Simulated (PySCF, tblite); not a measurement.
# C7H15Ga: geometry, infrared bands and NMR shifts

Aim: predict the infrared bands and NMR shifts of C7H15Ga (`CC(C)C[C]1([GaH2])CC1`).

Programs: tblite 0.8.0 and PySCF 2.14.0, with density-fitted response routines of our own. Each step states its level of theory. These are calculated values for one molecule in the gas phase, unless marked as measured. Atoms are numbered from 0 throughout.

## Step 1: The molecule as given

23 atoms, charge 0, multiplicity 1; geometry from: force field or distance geometry start.

Bonds of the start (Å): C0–C1 1.50, C1–C2 1.55, C1–C3 1.48, C3–C4 1.50, C4–Ga5 2.08, C4–C6 1.53, C6–C7 1.50, C7–C4 1.50, C0–H8 1.12, C0–H9 1.11, C0–H10 1.11, C1–H11 1.11, C2–H12 1.10, C2–H13 1.11, C2–H14 1.09, C3–H15 1.14, C3–H16 1.11, Ga5–H17 1.39, Ga5–H18 1.68, C6–H19 1.10, C6–H20 1.12, C7–H21 1.09, C7–H22 1.11.

## Step 2: Relaxing the molecule with GFN2-xTB

The job: settings as JSON, then the geometry in Å.

```
{"job": {"kind": "relax", "xc": "GFN2-xTB", "basis": "xTB"}, "charge": 0, "multiplicity": 1}
C      1.440300     1.334100    -0.397500
C      1.395400    -0.165900    -0.346800
C      2.670600    -0.702300     0.349100
C      0.237100    -0.587700     0.478500
C     -1.115000    -0.161000    -0.005500
Ga    -1.714000     1.815800    -0.279700
C     -1.939300    -1.349100    -0.502500
C     -2.282100    -0.670700     0.792500
H      0.903500     1.737500    -1.288400
H      2.506500     1.625400    -0.407000
H      0.980000     1.824800     0.484500
H      1.353200    -0.577400    -1.376100
H      2.823700    -1.740100     0.019400
H      2.548900    -0.716600     1.453400
H      3.487900    -0.069600    -0.004100
H      0.316200    -0.176100     1.541100
H      0.231000    -1.692000     0.628400
H     -1.304000     3.141400    -0.361100
H     -3.321200     1.879800    -0.763600
H     -1.408500    -2.308100    -0.541800
H     -2.558700    -1.114400    -1.408700
H     -3.258900    -0.180300     0.793300
H     -1.997600    -1.120500     1.766500
```

Started as:

```bash
OMP_NUM_THREADS=1 python probes_run.py task.json out
```

The driver reads the jobs from task.json and runs them one after another.

The program printed:

```text
step      E/eV     max force
  0    -646.05958    3.882
  1    -646.51773    1.508
  2    -646.67094    0.839
  3    -646.75986    0.760
  4    -646.80871    0.810
  5    -646.86785    0.800
  6    -646.92439    0.588
  7    -646.95732    0.326
  8    -646.97063    0.320
  9    -646.98054    0.349
 10    -646.99163    0.312
 11    -647.00230    0.228
 12    -647.01297    0.269
 13    -647.02470    0.269
 14    -647.03647    0.311
 15    -647.04729    0.271
 16    -647.05565    0.172
 17    -647.06127    0.188
 18    -647.06618    0.216
 19    -647.07068    0.180
 20    -647.07502    0.142
 21    -647.07997    0.155
 22    -647.08505    0.168
 23    -647.08970    0.151
 24    -647.09415    0.142
 25    -647.09863    0.189
 26    -647.10286    0.205
 27    -647.10691    0.184
 28    -647.11127    0.160
 29    -647.11628    0.167
 30    -647.12153    0.173
 31    -647.12579    0.132
 32    -647.12849    0.117
 33    -647.13058    0.101
 34    -647.13306    0.107
 35    -647.13593    0.123
 36    -647.13847    0.097
 37    -647.14028    0.129
 38    -647.14182    0.098
 39    -647.14340    0.094
 40    -647.14529    0.064
 41    -647.14614    0.065
 42    -647.14741    0.070
 43    -647.14867    0.080
 44    -647.15035    0.077
 45    -647.15188    0.085
 46    -647.15324    0.083
 47    -647.15446    0.072
 48    -647.15570    0.073
 49    -647.15694    0.069
 50    -647.15824    0.076
 51    -647.15969    0.102
 52    -647.16100    0.098
 53    -647.16257    0.121
 54    -647.16380    0.071
 55    -647.16535    0.074
 56    -647.16611    0.085
 57    -647.16797    0.099
 58    -647.16949    0.084
 59    -647.17113    0.081
 60    -647.17239    0.072
 61    -647.17356    0.066
 62    -647.17473    0.074
 63    -647.17591    0.070
 64    -647.17690    0.077
 65    -647.17782    0.084
 66    -647.17879    0.069
 67    -647.18032    0.070
 68    -647.18149    0.084
 69    -647.18282    0.066
 70    -647.18376    0.060
 71    -647.18472    0.055
 72    -647.18579    0.079
 73    -647.18702    0.091
 74    -647.18815    0.075
 75    -647.18905    0.073
 76    -647.18983    0.066
 77    -647.19070    0.084
 78    -647.19171    0.092
 79    -647.19283    0.075
 80    -647.19396    0.096
 81    -647.19516    0.073
 82    -647.19613    0.083
 83    -647.19766    0.085
 84    -647.19912    0.063
 85    -647.20029    0.064
 86    -647.20116    0.071
 87    -647.20207    0.081
 88    -647.20298    0.064
 89    -647.20371    0.046
 90    -647.20419    0.040
 91    -647.20455    0.039
 92    -647.20490    0.038
 93    -647.20522    0.033
 94    -647.20541    0.031
 95    -647.20556    0.026
 96    -647.20570    0.020
 97    -647.20589    0.022
 98    -647.20601    0.020
 99    -647.20614    0.023
100    -647.20624    0.022
101    -647.20638    0.021
102    -647.20651    0.022
103    -647.20663    0.019
104    -647.20673    0.018
105    -647.20682    0.016
106    -647.20691    0.017
107    -647.20704    0.022
108    -647.20720    0.026
109    -647.20738    0.027
110    -647.20756    0.025
111    -647.20773    0.025
112    -647.20788    0.024
113    -647.20802    0.022
114    -647.20816    0.020
115    -647.20828    0.021
116    -647.20839    0.022
117    -647.20849    0.019
118    -647.20857    0.018
119    -647.20865    0.018
120    -647.20872    0.018
121    -647.20878    0.015
122    -647.20884    0.015
123    -647.20891    0.018
124    -647.20899    0.019
125    -647.20904    0.015
126    -647.20909    0.013
127    -647.20913    0.015
128    -647.20918    0.017
129    -647.20924    0.020
130    -647.20930    0.020
131    -647.20936    0.019
132    -647.20943    0.015
133    -647.20951    0.016
134    -647.20960    0.021
135    -647.20970    0.022
136    -647.20981    0.028
137    -647.20992    0.023
138    -647.21002    0.016
139    -647.21008    0.018
140    -647.21014    0.020
141    -647.21018    0.019
142    -647.21023    0.013
143    -647.21026    0.011
144    -647.21029    0.012
145    -647.21032    0.013
146    -647.21034    0.010
147    -647.21035    0.009
```

Along the way: (not every step is listed)

```
step  energy from step 0 (eV)  largest force (eV/Å)
   0                   0.0000                3.8817
   1                  -0.4582                1.5080
   2                  -0.6114                0.8387
   3                  -0.7003                0.7602
   4                  -0.7491                0.8102
   5                  -0.8083                0.8001
   6                  -0.8648                0.5880
   7                  -0.8977                0.3257
   8                  -0.9111                0.3200
  21                  -1.0204                0.1552
  34                  -1.0735                0.1068
  47                  -1.0949                0.0716
  60                  -1.1128                0.0722
  73                  -1.1274                0.0909
  86                  -1.1416                0.0715
  99                  -1.1466                0.0232
 112                  -1.1483                0.0235
 125                  -1.1495                0.0147
 138                  -1.1504                0.0162
 142                  -1.1507                0.0133
 143                  -1.1507                0.0114
 144                  -1.1507                0.0118
 145                  -1.1507                0.0132
 146                  -1.1508                0.0103
 147                  -1.1508                0.0086
```

Distances of close pairs at the start and the end, largest changes first:

```csv
bond,before (Å),after (Å),change (Å)
Ga5–H17,1.390,1.581,+0.191
Ga5–H18,1.680,1.587,-0.093
C4–Ga5,2.084,2.019,-0.064
C1–C3,1.483,1.535,+0.052
C3–H15,1.142,1.098,-0.045
C6–H20,1.122,1.088,-0.035
C7–H22,1.110,1.081,-0.029
C0–C1,1.502,1.527,+0.025
```

The final coordinates are the input of the step that follows.

## Step 3: Infrared spectrum with GFN2-xTB

The job: settings as JSON, then the geometry in Å.

```
{"job": {"kind": "ir", "xc": "GFN2-xTB", "basis": "xTB"}, "charge": 0, "multiplicity": 1}
C      1.353790     1.185528    -0.712900
C      1.327877    -0.252110    -0.199524
C      2.662503    -0.597885     0.459150
C      0.185204    -0.461863     0.804016
C     -1.179189    -0.111552     0.239011
Ga    -1.737457     1.809598    -0.035546
C     -1.788416    -1.056371    -0.769006
C     -2.348051    -0.996095     0.610295
H      0.508474     1.380494    -1.385301
H      2.270741     1.376727    -1.266666
H      1.297190     1.886470     0.124235
H      1.174346    -0.925684    -1.050104
H      2.651638    -1.618210     0.836613
H      2.857942     0.073583     1.292846
H      3.479192    -0.506733    -0.253600
H      0.378191     0.166952     1.682874
H      0.196871    -1.505821     1.134138
H     -1.018264     3.126469     0.462108
H     -3.153442     1.996226    -0.726658
H     -1.232095    -1.937538    -1.055496
H     -2.389389    -0.635808    -1.572007
H     -3.325837    -0.535360     0.733524
H     -2.176570    -1.834031     1.271897
```

The program printed:

```text
mode    cm-1     km/mol
  1      48.6      0.26
  2      85.0      2.09
  3      96.4      0.03
  4     138.0      0.53
  5     163.3      2.10
  6     204.2      0.38
  7     223.4      0.67
  8     227.0      3.31
  9     268.6      3.39
 10     318.2      3.68
 11     353.0     10.38
 12     403.5    110.10
 13     429.5     18.29
 14     438.7    140.68
 15     467.4     34.59
 16     528.3     28.66
 17     697.5    385.60
 18     804.8      6.99
 19     846.4      3.81
 20     864.8      3.35
 21     893.9      1.45
 22     912.3      1.84
 23     945.9      4.10
 24     951.8      2.63
 25     973.0      1.33
 26     987.5      0.75
 27    1020.5      4.40
 28    1054.3      0.82
 29    1058.7      0.57
 30    1117.9      7.64
 31    1142.1      0.51
 32    1149.2      1.96
 33    1178.7      5.08
 34    1191.1     12.27
 35    1237.0      3.47
 36    1286.3      1.59
 37    1323.6      7.36
 38    1334.7      3.74
 39    1347.1      1.16
 40    1390.6      2.36
 41    1418.2      3.34
 42    1425.1      0.18
 43    1455.2     10.43
 44    1467.6      3.24
 45    1475.2      2.67
 46    1482.7      3.41
 47    1503.2      2.38
 48    1506.3      6.25
 49    1528.7    334.56
 50    1587.4    789.72
 51    2896.9     84.42
 52    2900.1     41.51
 53    2928.2     48.83
 54    2934.0     53.36
 55    2960.6     44.84
 56    2972.6     16.37
 57    2982.9     37.37
 58    3025.4      5.06
 59    3028.9     44.62
 60    3031.1     62.12
 61    3036.9     34.51
 62    3061.2     27.82
 63    3072.5     58.32
```

The strongest bands and the atoms that carry them (share of the mass-weighted mode):

| cm⁻¹ | km/mol | atoms |
| --- | --- | --- |
| 404 | 110.1 | H17 34 %, H18 32 % |
| 439 | 140.7 | H17 41 %, H18 33 % |
| 698 | 385.6 | H18 50 %, H17 48 % |
| 1529 | 334.6 | H18 64 %, H17 33 % |
| 1587 | 789.7 | H17 64 %, H18 33 % |
| 2897 | 84.4 | H8 74 %, H15 16 % |
| 3031 | 62.1 | H12 41 %, H14 26 %, H9 24 % |
| 3072 | 58.3 | H19 74 %, H22 18 % |

## Step 4: Shielding tensors: PBE0/pcSseg-1

The job, as its differences from that of step 3:

```diff
@@ -1,2 +1,2 @@
-{"job": {"kind": "ir", "xc": "GFN2-xTB", "basis": "xTB"}, "charge": 0, "multiplicity": 1}
+{"job": {"kind": "nmr", "xc": "PBE0", "basis": "pcSseg-1"}, "charge": 0, "multiplicity": 1}
 C      1.353790     1.185528    -0.712900
```

With the program's defaults for keys left out, this is: GIAO PBE0/pcSseg-1 NMR shielding, non-relativistic, gas phase.

The program printed:

```text
coarse grid: 80760 points
cycle   1  E = -2199.6280888920  dE =  2.144e-01  |g| = 1.034e+00  |ddm| = 4.245e+00
cycle   2  E = -2199.5519271544  dE =  7.616e-02  |g| = 1.231e+00  |ddm| = 1.383e+00
cycle   3  E = -2199.7443967084  dE = -1.925e-01  |g| = 1.074e-01  |ddm| = 9.019e-01
cycle   4  E = -2199.7461552669  dE = -1.759e-03  |g| = 5.726e-02  |ddm| = 1.550e-01
cycle   5  E = -2199.7469359781  dE = -7.807e-04  |g| = 7.383e-03  |ddm| = 6.331e-02
cycle   6  E = -2199.7469475469  dE = -1.157e-05  |g| = 2.590e-03  |ddm| = 1.089e-02
cycle   7  E = -2199.7469491149  dE = -1.568e-06  |g| = 5.304e-04  |ddm| = 2.770e-03
final grid: 172328 points
cycle   8  E = -2199.7470776148  dE = -1.136e-07  |g| = 6.164e-04  |ddm| = 3.312e-03
cycle   9  E = -2199.7470775522  dE =  6.265e-08  |g| = 7.941e-04  |ddm| = 1.567e-03
cycle  10  E = -2199.7470777096  dE = -1.574e-07  |g| = 6.576e-05  |ddm| = 8.764e-04
cycle  11  E = -2199.7470777106  dE = -1.037e-09  |g| = 1.332e-05  |ddm| = 8.637e-05
cycle  12  E = -2199.7470777107  dE = -5.275e-11  |g| = 5.003e-06  |ddm| = 1.851e-05
converged SCF energy = -2199.7470777107

GIAO shielding tensors (ppm)
atom      isotropic    diamagn.    paramagn.     s11        s22        s33       span
  0 C      158.911     250.515     -91.604    147.720    152.201    176.812     29.091
  1 C      154.916     246.943     -92.027    147.680    153.911    163.157     15.477
  2 C      161.125     246.786     -85.662    142.351    152.562    188.460     46.109
  3 C      134.805     246.492    -111.687    112.966    132.165    159.285     46.319
  4 C      165.071     254.556     -89.485    110.384    170.638    214.191    103.807
  5 Ga    1161.011    2638.117   -1477.106    990.092   1144.199   1348.742    358.650
  6 C      178.962     250.895     -71.933    142.692    179.296    214.898     72.206
  7 C      176.076     255.190     -79.114    141.852    175.795    210.580     68.727
  8 H       30.576      33.085      -2.509     25.789     31.867     34.071      8.282
  9 H       30.378      30.979      -0.601     25.812     28.318     37.003     11.191
 10 H       30.578      32.264      -1.686     26.311     30.122     35.301      8.990
 11 H       30.239      34.100      -3.861     25.687     30.374     34.656      8.968
 12 H       30.674      29.952       0.722     25.796     28.645     37.581     11.786
 13 H       30.970      30.244       0.726     27.224     29.077     36.607      9.383
 14 H       30.575      29.317       1.258     25.997     27.698     38.031     12.034
 15 H       29.686      33.384      -3.699     25.371     29.370     34.315      8.944
 16 H       30.965      34.262      -3.297     24.784     32.475     35.636     10.852
 17 H       24.896      27.996      -3.101     19.105     21.617     33.964     14.859
 18 H       25.833      28.854      -3.022     20.870     21.118     35.510     14.640
 19 H       31.321      32.416      -1.095     25.844     28.538     39.580     13.736
 20 H       30.906      31.730      -0.823     24.159     27.765     40.795     16.636
 21 H       30.840      31.795      -0.955     23.547     28.112     40.860     17.313
 22 H       31.179      32.552      -1.373     24.905     28.609     40.024     15.119
```

It took 64 s on 1 thread of Arm Neoverse V1, shared host; peak memory 1 GiB.

Shifts follow as δ = σ(reference) − σ, with reference shieldings (ppm) from runs at the same level and on the same kind of geometry: 1H TMS 31.72, 13C TMS 186.9. The references are single molecules in the gas phase. Atoms listed in one row are averaged.

```
                     atoms                               environment  σ (ppm)  δ (ppm)
                        C3                                   sp3 CH2    134.8     52.1
                        C1                                    sp3 CH    154.9     32.0
                    C0, C2                             methyl carbon    160.0     26.9
                        C4                three-membered-ring carbon    165.1     21.9
                    C6, C7                three-membered-ring carbon    177.5      9.4
                  H17, H18              hydrogen on a Ga bonded to C    25.36     6.35
                       H11                     hydrogen on an sp3 CH    30.24     1.48
                  H15, H16                    hydrogen on an sp3 CH2    30.33     1.39
H8, H9, H10, H12, H13, H14               hydrogen on a methyl carbon    30.63     1.09
                  H20, H21  hydrogen on a three-membered-ring carbon    30.87     0.84
                  H19, H22  hydrogen on a three-membered-ring carbon    31.25     0.47
                       Ga5                       Ga bonded to C, 2 H     1161        –
```

Charges from the same density, by scheme (e):

```csv
atoms,Mulliken,IAO,Hirshfeld,ESP fit
"C0, C2",-0.22,-0.41,-0.12,-0.61
C1,-0.39,-0.09,-0.02,0.62
C3,-0.02,-0.24,-0.07,-0.68
C4,-0.79,-0.25,-0.10,0.12
Ga5,0.52,0.48,0.41,0.60
"C6, C7",-0.14,-0.28,-0.10,-0.32
```

Mayer bond orders: C0–C1 1.02, C1–C2 1.05, C1–C3 0.99, C3–C4 1.04, C4–Ga5 0.70, C4–C6 0.92, C6–C7 0.97, C7–C4 0.95.

Ring of atoms C4, C6, C7: NICS(0) -42.9, NICS(1) -8.5, NICS(1)zz -23.1 ppm (means of both faces).

In rings of three or four atoms NICS is ruled by the nearby σ bonds, so it says little on aromaticity.

## Step 5: Summary of results

```
                                                               quantity                                   value
                              strongest single infrared mode (GFN2-xTB)                   1587 cm⁻¹, 790 km/mol
                                           zero-point energy (GFN2-xTB)                          119.8 kcal/mol
13C shifts against TMS (PBE0/pcSseg-1, means over atoms taken as alike)         52.1, 32.0, 26.9, 21.9, 9.4 ppm
 1H shifts against TMS (PBE0/pcSseg-1, means over atoms taken as alike)  6.35, 1.48, 1.39, 1.09, 0.84, 0.47 ppm
                                       shieldings of Ga (PBE0/pcSseg-1)                          Ga5 1161.0 ppm
```

**Reading.** Relaxing lowered the energy by 1.151 eV in 147 steps; the close pair that moved most is Ga5–H17, from 1.390 to 1.581 Å. No mode is imaginary among the 63: a minimum at this level. The strongest single mode, at 1587 cm⁻¹, moves mainly H17 and H18. GFN2-xTB is a fitted tight-binding method: band positions and strengths are rough. Its intensities can rank the bands wrongly. At PBE0/pcSseg-1: The largest span, 359 ppm, is at Ga5, where the paramagnetic term is -1477 ppm. Spin-orbit coupling is left out, which matters for shieldings and couplings at and beside the heavy atoms.
